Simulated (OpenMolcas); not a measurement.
# C2H5AlF (SMILES [CH2][Al]([CH3])[F]): a chain of runs, part 2 of 4

OpenMolcas 26.06. Earlier steps stand in the parts before.

## 4. The energy along one coordinate at CASPT2(3,3)/ANO-R1 (sfX2C, RICD fitting, ipea shift 0.25 Eh, pt2 variant SS) (run 3)

Contents of step3.input:

```
>>> COPY $CurrDir/step2.RasOrb $Project.RasOrb
>>> ForEach K in (1, 2, 3, 4, 5, 6, 7, 8, 9)

&GATEWAY
  Coord=$CurrDir/point$K.xyz
  Basis=ANO-R1
  Group=NoSym
  RICD

&SEWARD

&RASSCF
  FileOrb=$Project.RasOrb
  Spin=2
  Nactel=3 0 0
  Inactive=18
  Ras2=3
  OrbListing=Nothing
  OrbAppear=Compact

&CASPT2
  Imaginary=0.2
  Frozen=8
>>> EndDo
```

Command:

```bash
$ export MOLCAS_MEM=1860
$ pymolcas step3.input > step3.log
```

Standard output:

```text
--- Start Module: gateway ---

                                              &GATEWAY

                       available to each process: 1.9 GB of memory, 1 thread

++    Symmetry information:
      ---------------------

                    Character Table for C1

                             E
                    a        1  x, y, xy, Rz, z, xz, Ry, yz, Rx, I
--

++    Basis set information:
      ----------------------

      Basis set label: C.ANO-R...3S2P1D.

      Electronic valence basis set:
      ------------------
      Associated Effective Charge   6.000000 au
      Associated Actual Charge      6.000000 au
      Nuclear Model: Finite nucleus - Gaussian distribution
        Gaussian exponent, Xi/bohr**(-2):  6.80775E+08

      Shell  nPrim  nBasis  Cartesian Spherical Contaminant
         s      12       3        X
         p       7       2        X
         d       3       1                 X

      Basis set label: AL.ANO-R...4S3P1D.

      Electronic valence basis set:
      ------------------
      Associated Effective Charge  13.000000 au
      Associated Actual Charge     13.000000 au
      Nuclear Model: Finite nucleus - Gaussian distribution
        Gaussian exponent, Xi/bohr**(-2):  4.43360E+08

      Shell  nPrim  nBasis  Cartesian Spherical Contaminant
         s      16       4        X
         p      11       3        X
         d       7       1                 X

      Basis set label: C.ANO-R...3S2P1D.

      Electronic valence basis set:
      ------------------
      Associated Effective Charge   6.000000 au
      Associated Actual Charge      6.000000 au
      Nuclear Model: Finite nucleus - Gaussian distribution
        Gaussian exponent, Xi/bohr**(-2):  6.80775E+08

      Shell  nPrim  nBasis  Cartesian Spherical Contaminant
         s      12       3        X
         p       7       2        X
         d       3       1                 X

      Basis set label: F.ANO-R...3S2P1D.

      Electronic valence basis set:
      ------------------
      Associated Effective Charge   9.000000 au
      Associated Actual Charge      9.000000 au
      Nuclear Model: Finite nucleus - Gaussian distribution
        Gaussian exponent, Xi/bohr**(-2):  5.35469E+08

      Shell  nPrim  nBasis  Cartesian Spherical Contaminant
         s      13       3        X
         p       8       2        X
         d       4       1                 X

      Basis set label: H.ANO-R...2S1P.

      Electronic valence basis set:
      ------------------
      Associated Effective Charge   1.000000 au
      Associated Actual Charge      1.000000 au
      Nuclear Model: Finite nucleus - Gaussian distribution
        Gaussian exponent, Xi/bohr**(-2):  2.12482E+09

      Shell  nPrim  nBasis  Cartesian Spherical Contaminant
         s       7       2        X
         p       4       1        X
--

++    Molecular structure info:
      -------------------------

                    ************************************************
                    **** Cartesian Coordinates / bohr, angstrom ****
                    ************************************************

     Center  Label                x              y              z                     x              y              z
        1      C1              -1.323685       2.814294      -1.801003             -0.700464       1.489260      -0.953050
        2      AL2             -0.239738      -0.617827      -1.378650             -0.126864      -0.326940      -0.729550
        3      C3               1.120676      -2.079719       1.693667              0.593036      -1.100540       0.896250
[... 5 lines of this table left out ...]
        9      H9               1.235571      -0.707778       3.232660              0.653836      -0.374540       1.710650

                    ***************************************
                    *    InterNuclear Distances / bohr    *
                    ***************************************

               1 C1            2 AL2           3 C3            4 F4            5 H5            6 H6
    1 C1       0.000000
    2 AL2      3.623917        0.000000
    3 C3       6.491455        3.664285        0.000000
    4 F4       5.485714        2.817581        5.569316        0.000000
[... 4 lines of this table left out ...]
    9 H9       6.655265        4.842397        2.064927        7.254057        8.684010        6.567177

               7 H7            8 H8            9 H9
    7 H7       0.000000
    8 H8       3.314881        0.000000
    9 H9       3.341641        3.342005        0.000000

                    *******************************************
                    *    InterNuclear Distances / angstrom    *
                    *******************************************

               1 C1            2 AL2           3 C3            4 F4            5 H5            6 H6
    1 C1       0.000000
    2 AL2      1.917694        0.000000
    3 C3       3.435130        1.939056        0.000000
    4 F4       2.902915        1.491000        2.947155        0.000000
[... 4 lines of this table left out ...]
    9 H9       3.521814        2.562486        1.092712        3.838681        4.595380        3.475200

               7 H7            8 H8            9 H9
    7 H7       0.000000
    8 H8       1.754159        0.000000
    9 H9       1.768320        1.768513        0.000000

[... 136 lines left out ...]
                                         RASSCF iterations: Energy and convergence statistics
[... 21 lines left out ...]
      energy=    -420.629905
[... 11 lines left out ...]
++    Final optimization conditions:
[... 17 lines left out ...]
      Von Neumann Entropy (Root   1) =  0.54475
[... 111 lines left out ...]
 ###    WARNING: User changed nr of frozen orbitals.                         ###
[... 87 lines left out ...]
      Reference energy:        -420.6299048119
[... 243 lines left out ...]
      Nuclear repulsion energy =  144.72177199
[... 88 lines left out ...]
      printout of CI-coefficients larger than  0.05 for root  1
[... 9 lines left out ...]
      *                                                    Final results                                                     *
[... 19 lines left out ...]
::    RASSCF root number  1 Total energy:   -420.64877182
[... 99 lines left out ...]
      Spin density orbitals for root   1 are written to the SPDORB.1 file
[... 97 lines left out ...]
  FINAL CASPT2 RESULT:
[... 31 lines left out ...]
::    CASPT2 Root  1     Total energy:   -421.14318864
[... 300 lines left out ...]
      Note: transformation to natural orbitals
[... 8 lines left out ...]
      Natural orbitals and occupation numbers for root  1
[... 20 lines left out ...]
      Final state energy(ies):
[... 101 lines left out ...]
      Natural orbitals for root   1 are written to the RASORB.1 file
[... 72 lines left out ...]
 Compute H0 matrices for state    1
[... 33 lines left out ...]
      Reference weight:           0.86615
[... 313 lines left out ...]
      Convergence after 15 iterations
[... 12 lines left out ...]
      conf/sym  111     Coeff  Weight
[... 14 lines left out ...]
      RASSCF energy for state  1                   -420.60289062
[... 42 lines left out ...]
      Dipole Moment (debye):
[... 122 lines left out ...]
      Imaginary shift                            0.20
[... 49 lines left out ...]
      Total energy:            -421.0914796897
[... 307 lines left out ...]
                                         RASSCF iterations: Energy and convergence statistics
[... 21 lines left out ...]
      conf/sym  111     Coeff  Weight
[... 14 lines left out ...]
      RASSCF energy for state  1                   -420.55184059
[... 42 lines left out ...]
      Dipole Moment (debye):
[... 123 lines left out ...]
      Imaginary shift                            0.20
[... 51 lines left out ...]
      Total energy:            -421.0364239043
[... 307 lines left out ...]
                                         RASSCF iterations: Energy and convergence statistics
[... 21 lines left out ...]
      energy=    -420.502433
[... 11 lines left out ...]
++    Final optimization conditions:
[... 17 lines left out ...]
      Von Neumann Entropy (Root   1) =  0.90665
[... 110 lines left out ...]
 ###    WARNING: User changed nr of frozen orbitals.                         ###
[... 88 lines left out ...]
      Reference energy:        -420.5024333539
[... 243 lines left out ...]
      Nuclear repulsion energy =  118.16440849
[... 88 lines left out ...]
      printout of CI-coefficients larger than  0.05 for root  1
[... 10 lines left out ...]
      *                                                    Final results                                                     *
[... 19 lines left out ...]
::    RASSCF root number  1 Total energy:   -420.47175676
[... 99 lines left out ...]
      Spin density orbitals for root   1 are written to the SPDORB.1 file
[... 97 lines left out ...]
  FINAL CASPT2 RESULT:
[... 30 lines left out ...]
::    CASPT2 Root  1     Total energy:   -420.93662338
[... 300 lines left out ...]
      Note: transformation to natural orbitals
[... 10 lines left out ...]
      Natural orbitals and occupation numbers for root  1
[... 20 lines left out ...]
      Final state energy(ies):
[... 101 lines left out ...]
      Natural orbitals for root   1 are written to the RASORB.1 file
[... 72 lines left out ...]
 Compute H0 matrices for state    1
[... 32 lines left out ...]
      Reference weight:           0.87100
[... 315 lines left out ...]
      Convergence after  9 iterations
[... 12 lines left out ...]
      conf/sym  111     Coeff  Weight
[... 16 lines left out ...]
      RASSCF energy for state  1                   -420.45908798
[... 42 lines left out ...]
      Dipole Moment (debye):
[... 41 lines left out ...]
      Total       -0.7457   0.5582  -1.0141  -0.0009   0.2542   0.2396   0.2403   0.2404   0.2279
--

      Natural Bond Order analysis for root number:  1

++    Natural Bond Order analysis
      ---------------------------
      Based on LoProp computed density
      -------------------------------------------------------------------------------------
      Atom A       Atom B       Bond Order
      -------------------------------------------------------------------------------------
      NBO located      0.998 non-bonded electrons on atom C1
      NBO located      0.992 non-bonded electrons on atom AL2
      NBO located      1.000 non-bonded electrons on atom AL2
      NBO located      0.997 non-bonded electrons on atom AL2
      NBO located      0.999 non-bonded electrons on atom AL2
      NBO located      0.999 non-bonded electrons on atom AL2
      NBO located      0.996 non-bonded electrons on atom C3
      NBO located      1.000 non-bonded electrons on atom F4
      NBO located      1.001 non-bonded electrons on atom F4
      NBO located      1.018 non-bonded electrons on atom F4
      The remaining   11.781 electrons are to be considered as diffuse
--

--

      Average orbitals are written to the RASORB file
      Natural orbitals for root   1 are written to the RASORB.1 file
      Spin density orbitals for root   1 are written to the SPDORB.1 file

--- Stop Module: rasscf /rc=_RC_ALL_IS_WELL_ ---
--- Module rasscf spent 3 seconds ---

--- Start Module: caspt2 ---

                                              &CASPT2

                       available to each process: 1.9 GB of memory, 1 thread

 ###############################################################################
 ###    WARNING: User changed nr of frozen orbitals.                         ###
 ###############################################################################

++    Wave function specifications:
      -----------------------------

      Number of closed shell electrons          20
      Number of electrons in active shells       3
      Max number of holes in RAS1 space          0
      Max number of electrons in RAS3 space      0
      Number of inactive orbitals               10
      Number of active orbitals                  3
      Number of secondary orbitals              64
      Spin quantum number                      0.5
      State symmetry                             1
      Number of CSFs                             8
      Number of CASSCF root(s) available         1
      CASPT2 state passed to geometry opt.       1
      A file JOBMIX will be created
      This is a CASSCF or RASSCF reference function
--

++    Orbital specifications:
      -----------------------

      Symmetry species                           1
                                                 a
      Frozen orbitals                            8
      Inactive orbitals                         10
      Active orbitals                            3
      Secondary orbitals                        64
      Deleted orbitals                           0
      Number of basis functions                 85
--

++    CASPT2 specifications:
      ----------------------

      Type of calculation                        SS-CASPT2
      Fock operator                              state-specific
      IPEA shift                                 0.25
      Real shift                                 0.00
      Imaginary shift                            0.20
      The input orbitals will be transformed to quasi-canonical
--

--------------------------------------------------------------------------------
 Estimated memory requirements:
  POLY3 :                   250248
  RHS:                      502516
  SIGMA :                   499600
  PRPCTL:                        0
 Available workspace:    232485122

++ CASPT2 computation for group   1

********************************************************************************
 Multi-State initialization phase begins for group   1
--------------------------------------------------------------------------------
********************************************************************************
 Compute H0 matrices for state    1
--------------------------------------------------------------------------------
--------------------------------------------------------------------------------
 H0 matrices have been computed.

********************************************************************************
  CASPT2 EQUATION SOLUTION
--------------------------------------------------------------------------------

  Total nr of CASPT2 parameters:
   Before reduction:      379711
   After  reduction:      370694

 Variance of |WF0>:       1.7175842774

 The contributions to the second order correlation energy in atomic units.
-----------------------------------------------------------------------------------------------------------------------------
  IT.      VJTU        VJTI        ATVX        AIVX        VJAI        BVAT        BJAT        BJAI        TOTAL       RNORM
-----------------------------------------------------------------------------------------------------------------------------
   1    -0.000002   -0.000012   -0.000010   -0.015487   -0.023317   -0.001033   -0.080436   -0.331437   -0.451733    0.001210
   2    -0.000002   -0.000012   -0.000010   -0.015511   -0.023324   -0.001036   -0.080507   -0.331443   -0.451845    0.000079
   3    -0.000002   -0.000012   -0.000010   -0.015511   -0.023325   -0.001036   -0.080508   -0.331443   -0.451846    0.000012
   4    -0.000002   -0.000012   -0.000010   -0.015511   -0.023325   -0.001036   -0.080507   -0.331443   -0.451846    0.000001
-----------------------------------------------------------------------------------------------------------------------------

  FINAL CASPT2 RESULT:

      Reference energy:        -420.4590879810
      E2 (Non-variational):      -0.4518455927
      Shift correction:          -0.0023582455
      E2 (Variational):          -0.4542038382
      Total energy:            -420.9132918192
      Residual norm:              0.0000002126
      Reference weight:           0.87177

      Contributions to the CASPT2 correlation energy
      Active & Virtual Only:         -0.0010454937
      One Inactive Excited:          -0.0960205424
      Two Inactive Excited:          -0.3547795566

++ Denominators, etc.
--------------------------------------------------------------------------------------------------------------
 Report on small energy denominators, large coefficients, and large energy contributions.
CASE  SYMM ACTIVE-MIX  NON-ACTIVE INDICES          DENOMINATOR     RHS VALUE       COEFFICIENT     CONTRIBUTION
VJTU     1  Mu1.0001  In1.014                       0.29124279     -0.00000052      0.00001535     -0.00000000
VJTU     1  Mu1.0001  In1.015                       0.27169972      0.00000110     -0.00009672     -0.00000000
VJTU     1  Mu1.0001  In1.016                       0.26952955     -0.00000001      0.00000025     -0.00000000
[... 28 lines of this table left out ...]
BJAIM    1  Se1.081 In1.012 Se1.081 In1.013         7.54257277      0.27007458     -0.03578153     -0.00966368
--

   (Skipping property calculation,
    use PROP keyword to activate)
--

  Total CASPT2 energies:
::    CASPT2 Root  1     Total energy:   -420.91329182

  A NEW JOBIPH FILE NAMED 'JOBMIX' IS PREPARED.
********************************************************************************
--- Stop Module: caspt2 /rc=_RC_ALL_IS_WELL_ ---
--- Module caspt2 spent 1 second ---

>>> END FOREACH

.##################.
.# Happy landing! #.
.##################.

    Timing: Wall=111.89 User=103.81 System=7.89
```

Wall time 1.9 min (1 thread of Intel Xeon Platinum 8259CL at 2.50GHz (Skylake/Cascade Lake), shared host); peak memory 0.086 GiB.

The scan, from its lowest point:

```
F4–Al2 (Å)  energy (kJ/mol)
     1.491             47.3
     1.657              0.0
     1.823             34.4
     2.071            135.8
     2.403            280.3
     2.817            427.9
     3.314            542.3
     3.977            593.5
     4.971            603.6
```

[end of part 2 of 4]
